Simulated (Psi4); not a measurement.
# FTl (TlF): PBE0/def2-TZVPPD (core potential)

Aim: the energy change on altering one bond length of FTl (TlF) at PBE0/def2-TZVPPD (core potential), from 2 runs. 

The results are computed with Psi4 1.11.

### Step 1. The molecule

The species is FTl (2 atoms), typed as a singlet with charge 0. As SMILES, `[F][Tl]`. Geometry: the measured bond length.

Bond lengths: F1–Tl2 2.084 Å.

### Step 2. Energy and gradient at PBE0/def2-TZVPPD (core potential)

ftl.xyz reads:

```xyz
2
FTl
F      0.000000     0.000000     0.000000
Tl     0.000000     0.000000     2.084438
```

run.py reads:

```python
import psi4

psi4.set_memory(1600000000)
psi4.set_num_threads(1)
psi4.set_output_file('psi4.out', False)

with open('ftl.xyz') as f:
    atoms = ''.join(f.readlines()[2:])
molecule = psi4.geometry('0 1\n' + atoms + 'symmetry c1')

psi4.set_options({
    'basis': 'def2-TZVPPD',
    'reference': 'rks',
    'puream': True,
    'e_convergence': 1e-09,
    'd_convergence': 1e-08,
    'scf_type': 'pk',
    'dft_radial_points': 99,
    'dft_spherical_points': 590,
})

E, wfn = psi4.gradient('pbe0', molecule=molecule, return_wfn=True)
psi4.oeprop(wfn, 'DIPOLE', 'WIBERG_LOWDIN_INDICES', 'MULLIKEN_CHARGES')
print('gradient / Eh bohr^-1')
print(E.np.round(6))
print(f'energy = {wfn.energy():.10f} Eh')
```

Started as:

```sh
python run.py
```

psi4.out:

```text
Psi4 1.11 release

gradient() will perform analytic gradient computation.

   => Loading Basis Set <=

    Name: DEF2-TZVPPD
    Role: ORBITAL
    Keyword: BASIS

    !!!  WARNING: ECP capability is in beta. Please check occupations closely.  !!!

         ---------------------------------------------------------
                                   SCF
                              RKS Reference
                        1 Threads,   1525 MiB Core
         ---------------------------------------------------------

  ==> Geometry <==

    Molecular point group: c1
    Full point group: C_inf_v

    Geometry (in Angstrom), charge = 0, multiplicity = 1:

       Center              X                  Y                   Z               Mass
    ------------   -----------------  -----------------  -----------------  -----------------
         F            0.000000000000     0.000000000000    -1.907626404944    18.998403162730
         TL           0.000000000000     0.000000000000     0.176811595056   204.974427800000

  Running in c1 symmetry.

  Rotational constants: A = ************  B =      0.22315  C =      0.22315 [cm^-1]
  Rotational constants: A = ************  B =   6689.87176  C =   6689.87176 [MHz]
  Nuclear repulsion =   47.981514833557057

  Charge       = 0
  Multiplicity = 1
  Electrons    = 30
  Nalpha       = 15
  Nbeta        = 15

  ==> Algorithm <==

  SCF Algorithm Type is PK.
  DIIS enabled.
  MOM disabled.
  Fractional occupation disabled.
  Guess Type is SAD.
  Energy threshold   = 1.00e-09
  Density threshold  = 1.00e-08
  Integral threshold = 1.00e-12

  ==> Primary Basis <==

  Basis Set: DEF2-TZVPPD
    Blend: DEF2-TZVPPD
    Number of shells: 32
    Number of basis functions: 96
    Number of Cartesian functions: 112
    Spherical Harmonics?: true
    Max angular momentum: 3

[... 102 lines left out ...]
                        Total Energy        Delta E     RMS |[F,P]|
[... 2 lines left out ...]
   @RKS iter   1:  -272.15690081502976   -1.00242e+00   7.49516e-03 DIIS/ADIIS
[... 1 line left out ...]
   @RKS iter   3:  -272.33411511314063   -2.29698e+00   2.96285e-03 DIIS/ADIIS
[... 1 line left out ...]
   @RKS iter   5:  -272.36155375909163   -3.53672e-03   2.83679e-04 DIIS/ADIIS
[... 1 line left out ...]
   @RKS iter   7:  -272.36182996185477   -1.98642e-05   9.91874e-06 DIIS
[... 1 line left out ...]
   @RKS iter   9:  -272.36183024649802   -2.62935e-09   1.57328e-07 DIIS
[... 1 line left out ...]
   @RKS iter  11:  -272.36183024658828   -1.27329e-11   1.96793e-08 DIIS
[... 1 line left out ...]
  Energy and wave function converged.
[... 31 lines left out ...]
  @RKS Final Energy:  -272.36183024658942
[... 4 lines left out ...]
    One-Electron Energy =                -538.0765047460256483
[... 1 line left out ...]
    DFT Exchange-Correlation Energy =     -19.3561009201485668
[... 1 line left out ...]
    VV10 Nonlocal Energy =                  0.0000000000000000
[... 15 lines left out ...]
 Dipole X            :          0.0000000            0.0000000            0.0000000
[... 1 line left out ...]
 Dipole Z            :         27.0404286          -25.4273878            1.6130408
[... 74 lines left out ...]
   => Correlation Functionals <=

    1.0000   Perdew, Burke & Ernzerhof

   => LibXC Density Thresholds  <==

    XC_HYB_GGA_XC_PBEH:  1.00E-15

   => Molecular Quadrature <=

    Radial Scheme          =       TREUTLER
    Pruning Scheme         =           NONE
    Nuclear Scheme         =       TREUTLER

    Blocking Scheme        =         OCTREE
    BS radius alpha        =              1
    Pruning alpha          =              1
    Radial Points          =             99
    Spherical Points       =            590
    Total Points           =         111432
    Total Blocks           =            937
    Max Points             =            256
    Max Functions          =             95
    Weights Tolerance      =       1.00E-15

  -Total Gradient:
     Atom            X                  Y                   Z
    ------   -----------------  -----------------  -----------------
       1       -0.000000000065    -0.000000000031     0.005191496212
       2        0.000000000065     0.000000000031    -0.005174283506

	total time  =         10 seconds =       0.17 minutes

Properties will be evaluated at   0.000000,   0.000000,   0.000000 [a0]
OEProp: No title given, name of density matrix used for the following properties is 'SCF density'

 Multipole Moments:

 ------------------------------------------------------------------------------------
     Multipole            Electronic (a.u.)      Nuclear  (a.u.)        Total (a.u.)
 ------------------------------------------------------------------------------------

 L = 1.  Multiply by 2.5417464519 to convert [e a0] to [Debye]
 Dipole X            :          0.0000000            0.0000000            0.0000000
 Dipole Y            :          0.0000000            0.0000000            0.0000000
 Dipole Z            :         27.0404286          -25.4273878            1.6130408
 Magnitude           :                                                    1.6130408

 ------------------------------------------------------------------------------------
  Mulliken Charges: (a.u.)
   Center  Symbol    Alpha    Beta     Spin     Total
       1     F     4.81439  4.81439  0.00000 -0.62878
       2    TL    10.18561 10.18561  0.00000  0.62878

   Total alpha = 15.00000, Total beta = 15.00000, Total charge = -0.00000

  Wiberg Bond Indices using Orthogonal Lowdin Orbitals:

  Irrep: 1 Size: 2 x 2

                 1                   2

    1     0.00000000000000     1.70050952231931
    2     1.70050952231931     0.00000000000000

  Atomic Valences:

 #  #
 Irrep: 1
      1:    1.700509522319309
      2:    1.700509522319309
```

Standard output:

```text
Memory set to   1.490 GiB by Python driver.
  Threads set to 1 by Python driver.
gradient / Eh bohr^-1
[[-0.       -0.        0.005191]
 [ 0.        0.       -0.005174]]
energy = -272.3618302466 Eh
```

It took 20 s on 1 thread of Intel Xeon Platinum 8375C at 2.90GHz (Ice Lake), shared host; peak memory 0.64 GiB.

### Step 3. The distorted shape: a single-point energy at PBE0/def2-TZVPPD (core potential)

calc.py reads:

```python
import psi4

psi4.set_memory('1600 MB')
psi4.set_num_threads(1)
psi4.core.set_output_file('run.log', False)

geom = psi4.geometry("""
F      0.000000     0.000000    -0.625362
Tl     0.000000     0.000000     2.084438
units angstrom
symmetry c1
no_reorient
no_com
""")

options = {'basis': 'def2-TZVPPD', 'reference': 'rks', 'puream': True, 'e_convergence': 1e-09, 'd_convergence': 1e-08, 'scf_type': 'pk', 'dft_radial_points': 99, 'dft_spherical_points': 590}
psi4.set_options(options)

result, w = psi4.energy("pbe0", molecule=geom, return_wfn=True)
psi4.oeprop(w, "MULLIKEN_CHARGES", "LOWDIN_CHARGES", "QUADRUPOLE")
print(f'pbe0 energy: {result:.10f} Eh')
```

Started as:

```sh
python calc.py
```

run.log:

```text
=> Loading Basis Set <=

    Name: DEF2-TZVPPD
    Role: ORBITAL
    Keyword: BASIS

    !!!  WARNING: ECP capability is in beta. Please check occupations closely.  !!!

         ---------------------------------------------------------
                                   SCF
                              RKS Reference
                        1 Threads,   1525 MiB Core
         ---------------------------------------------------------

  ==> Geometry <==

    Molecular point group: c1
    Full point group: C_inf_v

    Geometry (in Angstrom), charge = 0, multiplicity = 1:

       Center              X                  Y                   Z               Mass
    ------------   -----------------  -----------------  -----------------  -----------------
         F            0.000000000000     0.000000000000    -0.625362000000    18.998403162730
         TL           0.000000000000     0.000000000000     2.084438000000   204.974427800000

  Running in c1 symmetry.

  Rotational constants: A = ************  B =      0.01877  C =      0.01877 [cm^-1]
  Rotational constants: A = ************  B =    562.77064  C =    562.77064 [MHz]
  Nuclear repulsion =   36.908440776673558

  Charge       = 0
  Multiplicity = 1
  Electrons    = 30
  Nalpha       = 15
  Nbeta        = 15

  ==> Algorithm <==

  SCF Algorithm Type is PK.
  DIIS enabled.
  MOM disabled.
  Fractional occupation disabled.
  Guess Type is SAD.
  Energy threshold   = 1.00e-09
  Density threshold  = 1.00e-08
  Integral threshold = 1.00e-12

  ==> Primary Basis <==

  Basis Set: DEF2-TZVPPD
    Blend: DEF2-TZVPPD
    Number of shells: 32
    Number of basis functions: 96
    Number of Cartesian functions: 112
    Spherical Harmonics?: true
    Max angular momentum: 3

  Core potential: DEF2-TZVPPD
    Number of shells: 4
    Number of ECP primitives: 26
    Number of ECP core electrons: 60
    Max angular momentum: 3

  ==> DFT Potential <==

   => LibXC <=

[... 92 lines left out ...]
                        Total Energy        Delta E     RMS |[F,P]|
[... 2 lines left out ...]
   @RKS iter   1:  -272.11360336833309   -1.04569e+00   7.49641e-03 ADIIS/DIIS
[... 1 line left out ...]
   @RKS iter   3:  -272.27067330100544   -1.00289e+01   3.46863e-03 ADIIS/DIIS
[... 1 line left out ...]
   @RKS iter   5:  -272.32073387912430   -2.28802e-03   5.29783e-04 ADIIS/DIIS
[... 1 line left out ...]
   @RKS iter   7:  -272.32175477424647   -2.64444e-04   1.31195e-04 ADIIS/DIIS
[... 1 line left out ...]
   @RKS iter   9:  -272.32181451646812   -6.31324e-06   3.57314e-06 DIIS
[... 1 line left out ...]
   @RKS iter  11:  -272.32181456120065   -1.54046e-10   1.33123e-07 DIIS
[... 1 line left out ...]
   @RKS iter  13:  -272.32181456126688   -9.72022e-12   1.49935e-09 DIIS
[... 26 lines left out ...]
    Final Occupation by Irrep:
[... 9 lines left out ...]
    Nuclear Repulsion Energy =             36.9084407766735580
[... 1 line left out ...]
    Two-Electron Energy =                 225.8570020473734417
[... 1 line left out ...]
    Empirical Dispersion Energy =           0.0000000000000000
[... 1 line left out ...]
    Total Energy =                       -272.3218145612668764
[... 13 lines left out ...]
 L = 1.  Multiply by 2.5417464519 to convert [e a0] to [Debye]
 Dipole X            :          0.0000000            0.0000000            0.0000000
 Dipole Y            :          0.0000000            0.0000000            0.0000000
 Dipole Z            :        -68.8311093           72.0834897            3.2523804
 Magnitude           :                                                    3.2523804

 ------------------------------------------------------------------------------------

	total time  =          9 seconds =       0.15 minutes

Properties will be evaluated at   0.000000,   0.000000,   0.000000 [a0]
OEProp: No title given, name of density matrix used for the following properties is 'SCF density'

 Multipole Moments:

 ------------------------------------------------------------------------------------
     Multipole            Electronic (a.u.)      Nuclear  (a.u.)        Total (a.u.)
 ------------------------------------------------------------------------------------

 L = 1.  Multiply by 2.5417464519 to convert [e a0] to [Debye]
 Dipole X            :          0.0000000            0.0000000            0.0000000
 Dipole Y            :          0.0000000            0.0000000            0.0000000
 Dipole Z            :        -68.8311093           72.0834897            3.2523804
 Magnitude           :                                                    3.2523804

 L = 2.  Multiply by 1.3450342976 to convert [e a0^2] to [Debye ang]
 Quadrupole XX       :        -20.6846179            0.0000000          -20.6846179
 Quadrupole XY       :          0.0000000            0.0000000            0.0000000
 Quadrupole XZ       :          0.0000000            0.0000000            0.0000000
[... 5 lines of this table left out ...]
 Traceless ZZ        :       -221.1621366          225.6013444            4.4392078

 ------------------------------------------------------------------------------------
  Mulliken Charges: (a.u.)
   Center  Symbol    Alpha    Beta     Spin     Total
       1     F     4.88832  4.88832  0.00000 -0.77664
       2    TL    10.11168 10.11168  0.00000  0.77664

   Total alpha = 15.00000, Total beta = 15.00000, Total charge =  0.00000

  Lowdin Charges: (a.u.)
   Center  Symbol    Alpha    Beta     Spin     Total
       1     F     4.91143  4.91143  0.00000 -0.82287
       2    TL    10.08857 10.08857  0.00000  0.82287

  Total alpha = 15.00000, Total beta = 15.00000, Total charge = -0.00000
```

The script printed:

```text
Memory set to   1.490 GiB by Python driver.
  Threads set to 1 by Python driver.
pbe0 energy: -272.3218145613 Eh
```

Run time: 11 s. Hardware: 1 thread of Intel Xeon Platinum 8375C at 2.90GHz (Ice Lake), shared host; peak memory 0.62 GiB.

### Step 4. Outcome

At PBE0/def2-TZVPPD (core potential):

| quantity | value |
| --- | --- |
| first shape: total energy | -272.36183 Eh |
| first shape: dipole moment | 4.10 D |
| first shape: HOMO energy | -7.95 eV |
| first shape: LUMO energy | -1.57 eV |
| first shape: HOMO–LUMO gap | 6.38 eV |
| first shape: largest force on an atom | 0.267 eV/Å |
| distorted shape: total energy | -272.32181 Eh |
| distorted shape: dipole moment | 8.27 D |
| distorted shape: HOMO energy | -6.94 eV |
| distorted shape: LUMO energy | -2.38 eV |
| distorted shape: HOMO–LUMO gap | 4.57 eV |
| energy change with the F1–Tl2 bond stretched from 2.084 to 2.710 Å | 1.089 eV |

In words: With the F1–Tl2 bond stretched from 2.084 to 2.710 Å the energy rises by 1.09 eV (25 kcal/mol). The first shape isn't relaxed at this level, so the change isn't measured from a minimum. The largest force (first shape) is 0.27 eV/Å: the shape isn't a stationary point for this species at this level.
